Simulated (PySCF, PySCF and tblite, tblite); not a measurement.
# C₅H₁₃NSi: a path driven as ring inversion, and NMR exchange

Aim: the barrier and rate of ring inversion in C₅H₁₃NSi (`CN1CC[SiH2]CC1`), and what it does to NMR lines.

Programs: PySCF 2.14.0 with density-fitted response routines of our own, and tblite 0.8.0. All values are computed, except where a source is named. Atoms count from 0 throughout.

### 1 The starting structure

20 atoms, charge 0, multiplicity 1; geometry from: force field or distance geometry start.

Bonds of the start (Å): C0–H7 1.10, C0–H8 1.09, C0–H9 1.09, C0–N1 1.47, C2–C3 1.54, C2–H10 1.09, C2–H11 1.10, C3–H12 1.11, C3–H13 1.09, C3–Si4 1.88, C5–C6 1.54, C5–H16 1.09, C5–H17 1.10, C6–H18 1.10, C6–H19 1.09, N1–C2 1.46, N1–C6 1.47, Si4–C5 1.88, Si4–H14 1.49, Si4–H15 1.49.

### 2 GFN2-xTB relaxation, start minimum

Job settings and geometry (Å):

```
{"job": {"xc": "GFN2-xTB", "basis": "xTB", "kind": "relax"}, "charge": 0, "multiplicity": 1}
C      1.712500    -0.846000     0.763100
N      1.113300    -0.425100    -0.516700
C      0.927700     1.020900    -0.604700
C     -0.142200     1.635500     0.316900
Si    -1.805300     0.770900     0.166000
C     -1.314900    -1.032100    -0.003900
C     -0.065600    -1.213800    -0.887200
H      1.054800    -0.655800     1.625400
H      2.652600    -0.318200     0.941100
H      1.941900    -1.912700     0.748200
H      1.872500     1.529400    -0.429300
H      0.661100     1.261200    -1.648300
H      0.189400     1.554900     1.375900
H     -0.252300     2.694400     0.103300
H     -2.494500     1.235100    -1.076200
H     -2.675400     1.010200     1.353100
H     -2.143800    -1.599300    -0.418800
H     -1.121500    -1.444000     0.998200
H      0.199500    -2.278700    -0.890100
H     -0.315200    -0.976100    -1.919300
```

Command:

```bash
> OMP_NUM_THREADS=1 python ens_run.py task.json out
```

The driver reads the study from task.json and runs its stages one after another.

Standard output:

```text
step      E/eV     max force
  0    -598.02646    0.883
  1    -598.06589    0.329
  2    -598.08327    0.295
  3    -598.10234    0.429
  4    -598.11869    0.489
  5    -598.12951    0.269
  6    -598.13325    0.139
  7    -598.13448    0.072
  8    -598.13516    0.060
  9    -598.13583    0.062
 10    -598.13645    0.059
 11    -598.13699    0.043
 12    -598.13740    0.048
 13    -598.13769    0.030
 14    -598.13787    0.027
 15    -598.13802    0.029
 16    -598.13820    0.034
 17    -598.13845    0.040
 18    -598.13874    0.039
 19    -598.13898    0.030
 20    -598.13914    0.020
 21    -598.13922    0.017
 22    -598.13929    0.017
 23    -598.13935    0.016
 24    -598.13940    0.014
 25    -598.13944    0.015
 26    -598.13947    0.014
 27    -598.13950    0.012
 28    -598.13952    0.011
 29    -598.13954    0.013
 30    -598.13956    0.012
 31    -598.13960    0.015
 32    -598.13963    0.014
 33    -598.13966    0.010
 34    -598.13968    0.009
 35    -598.13970    0.010
 36    -598.13971    0.011
 37    -598.13973    0.008
 38    -598.13973    0.005
 39    -598.13974    0.005
 40    -598.13975    0.007
 41    -598.13975    0.007
 42    -598.13976    0.005
 43    -598.13977    0.005
 44    -598.13977    0.006
 45    -598.13978    0.008
 46    -598.13979    0.008
 47    -598.13980    0.007
 48    -598.13980    0.006
 49    -598.13981    0.005
 50    -598.13981    0.005
 51    -598.13981    0.005
 52    -598.13982    0.006
 53    -598.13982    0.005
 54    -598.13983    0.005
 55    -598.13983    0.006
 56    -598.13984    0.009
 57    -598.13985    0.011
 58    -598.13986    0.010
 59    -598.13987    0.006
 60    -598.13987    0.005
 61    -598.13988    0.008
 62    -598.13989    0.009
 63    -598.13990    0.009
 64    -598.13990    0.005
 65    -598.13991    0.006
 66    -598.13991    0.006
 67    -598.13991    0.007
 68    -598.13992    0.007
 69    -598.13992    0.004
 70    -598.13993    0.004
 71    -598.13993    0.003
```

Run time: 0.44 s. Hardware: 1 thread of Arm Neoverse V1, shared host.

The energy fell by 0.113 eV, and the atoms moved 0.05 Å (root mean square).

### 3 Relaxed scan, ring torsion 2 driven

Job settings and geometry (Å):

```
{"job": {"xc": "GFN2-xTB", "basis": "xTB", "coordinate": [["t", [2, 3, 4, 5], 1.0]], "kind": "drive"}, "charge": 0, "multiplicity": 1}
C      1.661689    -0.826402     0.780876
N      1.088251    -0.419281    -0.481643
C      0.908381     1.010329    -0.611094
C     -0.121347     1.652105     0.334369
Si    -1.797180     0.770004     0.172154
C     -1.314655    -1.060636     0.002246
C     -0.063336    -1.198188    -0.881766
H      1.014155    -0.649645     1.651024
H      2.594223    -0.282339     0.931778
H      1.888376    -1.891670     0.733456
H      1.889510     1.473301    -0.457282
H      0.610744     1.203315    -1.646603
H      0.249462     1.594817     1.358893
H     -0.198688     2.711849     0.091874
H     -2.479281     1.219513    -1.049073
H     -2.644917     0.999113     1.347611
H     -2.117068    -1.649400    -0.441899
H     -1.112312    -1.501119     0.979727
H      0.252748    -2.246818    -0.913493
H     -0.313904    -0.898170    -1.904190
```

Standard output:

```text
point  coordinate     E/eV
  0     26.600     -598.11971
  1     13.500     -598.08258
  2      0.400     -598.04026
  3    -12.800     -598.00161
  4    -25.900     -597.96835
  5    -39.400     -597.96433
```

Wall time 1.8 s (1 thread of Arm Neoverse V1, shared host).

The highest point is number 5, 3.6 kcal/mol above the first.

### 4 Relaxed scan, ring torsion 5 driven

Job settings and geometry (Å):

```
{"job": {"xc": "GFN2-xTB", "basis": "xTB", "coordinate": [["t", [5, 6, 1, 2], 1.0]], "kind": "drive"}, "charge": 0, "multiplicity": 1}
C      1.445330    -0.945652     0.926244
N      1.120260    -0.418819    -0.378825
C      1.091097     1.032425    -0.448198
C     -0.272575     1.732407    -0.257193
Si    -1.589215     0.663084     0.601881
C     -1.314044    -1.057491    -0.164799
C     -0.017829    -1.063635    -0.996432
H      0.744063    -0.650159     1.719893
H      2.442584    -0.602027     1.203891
H      1.463545    -2.033488     0.867287
H      1.796850     1.401002     0.298487
H      1.489912     1.307866    -1.433272
H     -0.116826     2.670502     0.273926
H     -0.666673     2.003538    -1.238694
H     -2.924466     1.188478     0.293646
H     -1.402929     0.638456     2.060259
H     -2.140450    -1.344160    -0.814517
H     -1.250435    -1.822323     0.609420
H      0.271560    -2.097907    -1.217032
H     -0.192988    -0.558814    -1.949528
```

Standard output:

```text
point  coordinate     E/eV
  0    -65.700     -597.92496
  1    -51.700     -597.93112
  2    -38.500     -597.96797
  3    -25.600     -597.94430
  4    -12.300     -597.91290
  5      1.200     -597.89800
  6     14.700     -597.91682
  7     28.000     -597.95397
  8     41.200     -597.99553
  9     54.100     -598.02360
 10     66.900     -598.01651
```

Wall time 4.5 s (1 thread of Arm Neoverse V1, shared host).

The highest point is number 5, 0.6 kcal/mol above the first.

### 5 Relaxed scan, ring torsion 3 driven

Job settings and geometry (Å):

```
{"job": {"xc": "GFN2-xTB", "basis": "xTB", "coordinate": [["t", [3, 4, 5, 6], 1.0]], "kind": "drive"}, "charge": 0, "multiplicity": 1}
C      1.890212    -0.930431    -0.797628
N      0.655130    -0.339048    -0.333802
C      0.851700     0.752732     0.617204
C     -0.164771     1.848775     0.298654
Si    -1.641420     0.954416    -0.502289
C     -1.629953    -0.700651     0.432295
C     -0.272302    -1.342629     0.161805
H      2.450537    -1.436474     0.004566
H      2.522009    -0.155241    -1.229769
H      1.666764    -1.663127    -1.573364
H      0.727062     0.397308     1.650449
H      1.872624     1.131632     0.525934
H     -0.441432     2.395888     1.198403
H      0.268917     2.571589    -0.389694
H     -1.492531     0.779131    -1.946595
H     -2.895301     1.672880    -0.222151
H     -2.433405    -1.369830     0.134308
H     -1.759656    -0.513411     1.498342
H      0.123300    -1.851496     1.060580
H     -0.374927    -2.094355    -0.625295
```

Standard output:

```text
point  coordinate     E/eV
  0    -45.900     -598.00287
  1    -31.700     -597.96162
  2    -17.200     -597.94668
  3     -2.800     -597.95763
  4     11.500     -598.00271
  5     25.700     -598.05646
  6     39.500     -598.09055
```

It took 2.2 s on 1 thread of Arm Neoverse V1, shared host.

The highest point is number 2, 1.3 kcal/mol above the first.

### 6 Nudged elastic band, leg 2

Job settings and geometry (Å):

```
{"job": {"xc": "GFN2-xTB", "basis": "xTB", "kind": "neb"}, "charge": 0, "multiplicity": 1}
C      1.445330    -0.945652     0.926244
N      1.120260    -0.418819    -0.378825
C      1.091097     1.032425    -0.448198
C     -0.272575     1.732407    -0.257193
Si    -1.589215     0.663084     0.601881
C     -1.314044    -1.057491    -0.164799
C     -0.017829    -1.063635    -0.996432
H      0.744063    -0.650159     1.719893
H      2.442584    -0.602027     1.203891
H      1.463545    -2.033488     0.867287
H      1.796850     1.401002     0.298487
H      1.489912     1.307866    -1.433272
H     -0.116826     2.670502     0.273926
H     -0.666673     2.003538    -1.238694
H     -2.924466     1.188478     0.293646
H     -1.402929     0.638456     2.060259
H     -2.140450    -1.344160    -0.814517
H     -1.250435    -1.822323     0.609420
H      0.271560    -2.097907    -1.217032
H     -0.192988    -0.558814    -1.949528
```

Standard output:

```text
image   E - E0 / eV
  0       0.0000
  1       0.0087
  2       0.0317
  3       0.0394
  4       0.0233
  5       0.0083
  6      -0.0041
```

Wall time 2.3 s (1 thread of Arm Neoverse V1, shared host); peak memory 0.19 GiB.

The highest point is number 3, 0.9 kcal/mol above the first.

### 7 Saddle search, leg 2

Job settings and geometry (Å):

```
{"job": {"xc": "GFN2-xTB", "basis": "xTB", "kind": "saddle"}, "charge": 0, "multiplicity": 1}
C      1.701152    -1.104821     0.705642
N      1.074957    -0.392528    -0.383018
C      1.003261     1.047672    -0.133718
C     -0.332928     1.713724    -0.462717
Si    -1.704314     0.815485     0.497486
C     -1.381011    -0.981379    -0.037804
C     -0.108990    -1.031847    -0.908168
H      1.129087    -1.072385     1.646078
H      2.684248    -0.668305     0.886866
H      1.840816    -2.146915     0.417882
H      1.213615     1.244733     0.925827
H      1.808707     1.518890    -0.716420
H     -0.259369     2.767005    -0.194817
H     -0.514982     1.676923    -1.536424
H     -3.040560     1.297960     0.138972
H     -1.471193     0.984977     1.939145
H     -2.206412    -1.378380    -0.628162
H     -1.267171    -1.644700     0.820480
H      0.157063    -2.076053    -1.101773
H     -0.325974    -0.570057    -1.875358
```

Standard output:

```text
step      E/eV     max force
  0    -597.92602   0.0482
  1    -597.93572   0.0730
  2    -597.93745   0.0546
  3    -597.93772   0.0081
  4    -597.93774   0.0030
lowest wavenumbers (cm-1): -63.2 164.6 220.6 232.8 296.0 354.6
```

Wall time 2.9 s (1 thread of Arm Neoverse V1, shared host); peak memory 0.19 GiB.

Point group C1; 1 imaginary mode, 63i cm⁻¹, carried by C0, Si4, C2. Steps downhill from it reached both ends.

### 8 Nudged elastic band, leg 3

Job settings and geometry (Å):

```
{"job": {"xc": "GFN2-xTB", "basis": "xTB", "kind": "neb"}, "charge": 0, "multiplicity": 1}
C      1.931839    -1.181441     0.325845
N      1.026685    -0.367733    -0.453543
C      0.902399     0.956326     0.139433
C     -0.280100     1.761511    -0.389994
Si    -1.884825     0.948752     0.233803
C     -1.356266    -0.878992     0.235021
C     -0.218875    -1.038652    -0.785180
H      1.560976    -1.398616     1.341116
H      2.882810    -0.656489     0.419424
H      2.109589    -2.123659    -0.190674
H      0.811961     0.889342     1.240475
H      1.843120     1.480430    -0.073804
H     -0.180876     2.788557    -0.039371
H     -0.233946     1.794893    -1.477962
H     -2.999094     1.193022    -0.687586
H     -2.214983     1.408139     1.588398
H     -2.171717    -1.545897    -0.042407
H     -1.009675    -1.201927     1.217726
H      0.014536    -2.097292    -0.928089
H     -0.559003    -0.652417    -1.753157
```

Standard output:

```text
image   E - E0 / eV
  0       0.0000
  1       0.0364
  2       0.0717
  3       0.0626
  4       0.0145
  5      -0.0340
  6      -0.0581
```

It took 1.6 s on 1 thread of Arm Neoverse V1, shared host; peak memory 0.19 GiB.

The highest point is number 2, 1.7 kcal/mol above the first.

### 9 Saddle search, leg 3

Job settings and geometry (Å):

```
{"job": {"xc": "GFN2-xTB", "basis": "xTB", "kind": "saddle"}, "charge": 0, "multiplicity": 1}
C      2.117571    -1.119703    -0.054845
N      0.931795    -0.364340    -0.391103
C      0.821669     0.859487     0.375847
C     -0.220490     1.804213    -0.219120
Si    -1.944779     1.037533    -0.004573
C     -1.488450    -0.778909     0.320051
C     -0.265867    -1.201501    -0.499486
H      2.107496    -1.530018     0.969483
H      2.991095    -0.475283    -0.153989
H      2.225568    -1.943360    -0.759336
H      0.593697     0.677285     1.442838
H      1.805980     1.338364     0.335013
H     -0.141186     2.772590     0.274925
H      0.020591     1.964416    -1.269836
H     -2.771552     1.204280    -1.203658
H     -2.633480     1.589778     1.170311
H     -2.304692    -1.456026     0.065252
H     -1.287090    -0.929868     1.381692
H     -0.004412    -2.229459    -0.218914
H     -0.553464    -1.219480    -1.560553
```

Standard output:

```text
step      E/eV     max force
  0    -597.89778   0.0348
  1    -597.90049   0.0444
  2    -597.89972   0.0804
  3    -597.90086   0.0203
  4    -597.90046   0.0247
  5    -597.90000   0.0201
  6    -597.90002   0.0000
lowest wavenumbers (cm-1): -77.9 148.0 200.3 245.4 291.6 321.3
```

Run time: 4.4 s. Hardware: 1 thread of Arm Neoverse V1, shared host; peak memory 0.19 GiB.

Point group C1; 1 imaginary mode, 78i cm⁻¹, carried by C0, C6, Si4. Steps downhill from it reached both ends.

### 10 Nudged elastic band, leg 4

Job settings and geometry (Å):

```
{"job": {"xc": "GFN2-xTB", "basis": "xTB", "kind": "neb"}, "charge": 0, "multiplicity": 1}
C      1.893968    -0.934371    -0.791786
N      0.656703    -0.340087    -0.337377
C      0.850161     0.751075     0.614846
C     -0.163109     1.849031     0.293046
Si    -1.647653     0.959101    -0.497823
C     -1.630806    -0.699708     0.429504
C     -0.274517    -1.342534     0.153450
H      2.450148    -1.435712     0.016277
H      2.528094    -0.161803    -1.225135
H      1.674540    -1.671623    -1.564284
H      0.720829     0.395382     1.647510
H      1.871899     1.128794     0.527755
H     -0.433576     2.403067     1.190457
H      0.271867     2.565281    -0.401360
H     -1.509964     0.787443    -1.943596
H     -2.898000     1.678210    -0.205026
H     -2.435417    -1.367627     0.131522
H     -1.756994    -0.516805     1.496776
H      0.119930    -1.857766     1.049358
H     -0.379721    -2.089749    -0.637683
```

Standard output:

```text
image   E - E0 / eV
  0       0.0000
  1       0.0470
  2       0.0875
  3       0.0684
  4       0.0209
  5      -0.0352
  6      -0.0656
```

It took 1.2 s on 1 thread of Arm Neoverse V1, shared host; peak memory 0.19 GiB.

The highest point is number 2, 2.0 kcal/mol above the first.

### 11 Saddle search, leg 4

Job settings and geometry (Å):

```
{"job": {"xc": "GFN2-xTB", "basis": "xTB", "kind": "saddle"}, "charge": 0, "multiplicity": 1}
C      1.939140    -1.008832    -0.725781
N      0.707646    -0.380746    -0.304474
C      0.910780     0.778382     0.554363
C     -0.092953     1.861962     0.174412
Si    -1.758745     1.045740    -0.255234
C     -1.674910    -0.816440     0.148063
C     -0.233469    -1.318216     0.282534
H      2.497882    -1.477108     0.100351
H      2.573744    -0.259522    -1.197618
H      1.712301    -1.775038    -1.466940
H      0.790400     0.506812     1.616149
H      1.932294     1.148371     0.429203
H     -0.175339     2.597779     0.973007
H      0.280731     2.388177    -0.703362
H     -2.048506     1.233648    -1.682249
H     -2.840185     1.653185     0.538368
H     -2.170126    -1.362047    -0.654034
H     -2.231071    -1.044979     1.056733
H      0.005483    -1.494156     1.347509
H     -0.125099    -2.276974    -0.231001
```

Standard output:

```text
step      E/eV     max force
  0    -597.94003   0.0274
  1    -597.94552   0.0507
  2    -597.94667   0.0392
  3    -597.94689   0.0202
  4    -597.94673   0.0565
  5    -597.94697   0.0153
  6    -597.94700   0.0067
  7    -597.94701   0.0014
lowest wavenumbers (cm-1): -96.3 30.5 128.9 215.6 296.7 400.0
```

It took 3.6 s on 1 thread of Arm Neoverse V1, shared host; peak memory 0.19 GiB.

Point group C1; 1 imaginary mode, 96i cm⁻¹, carried by C5, Si4, H16, H17. Steps downhill from it reached both ends.

(Continued in part 2 of 3.)
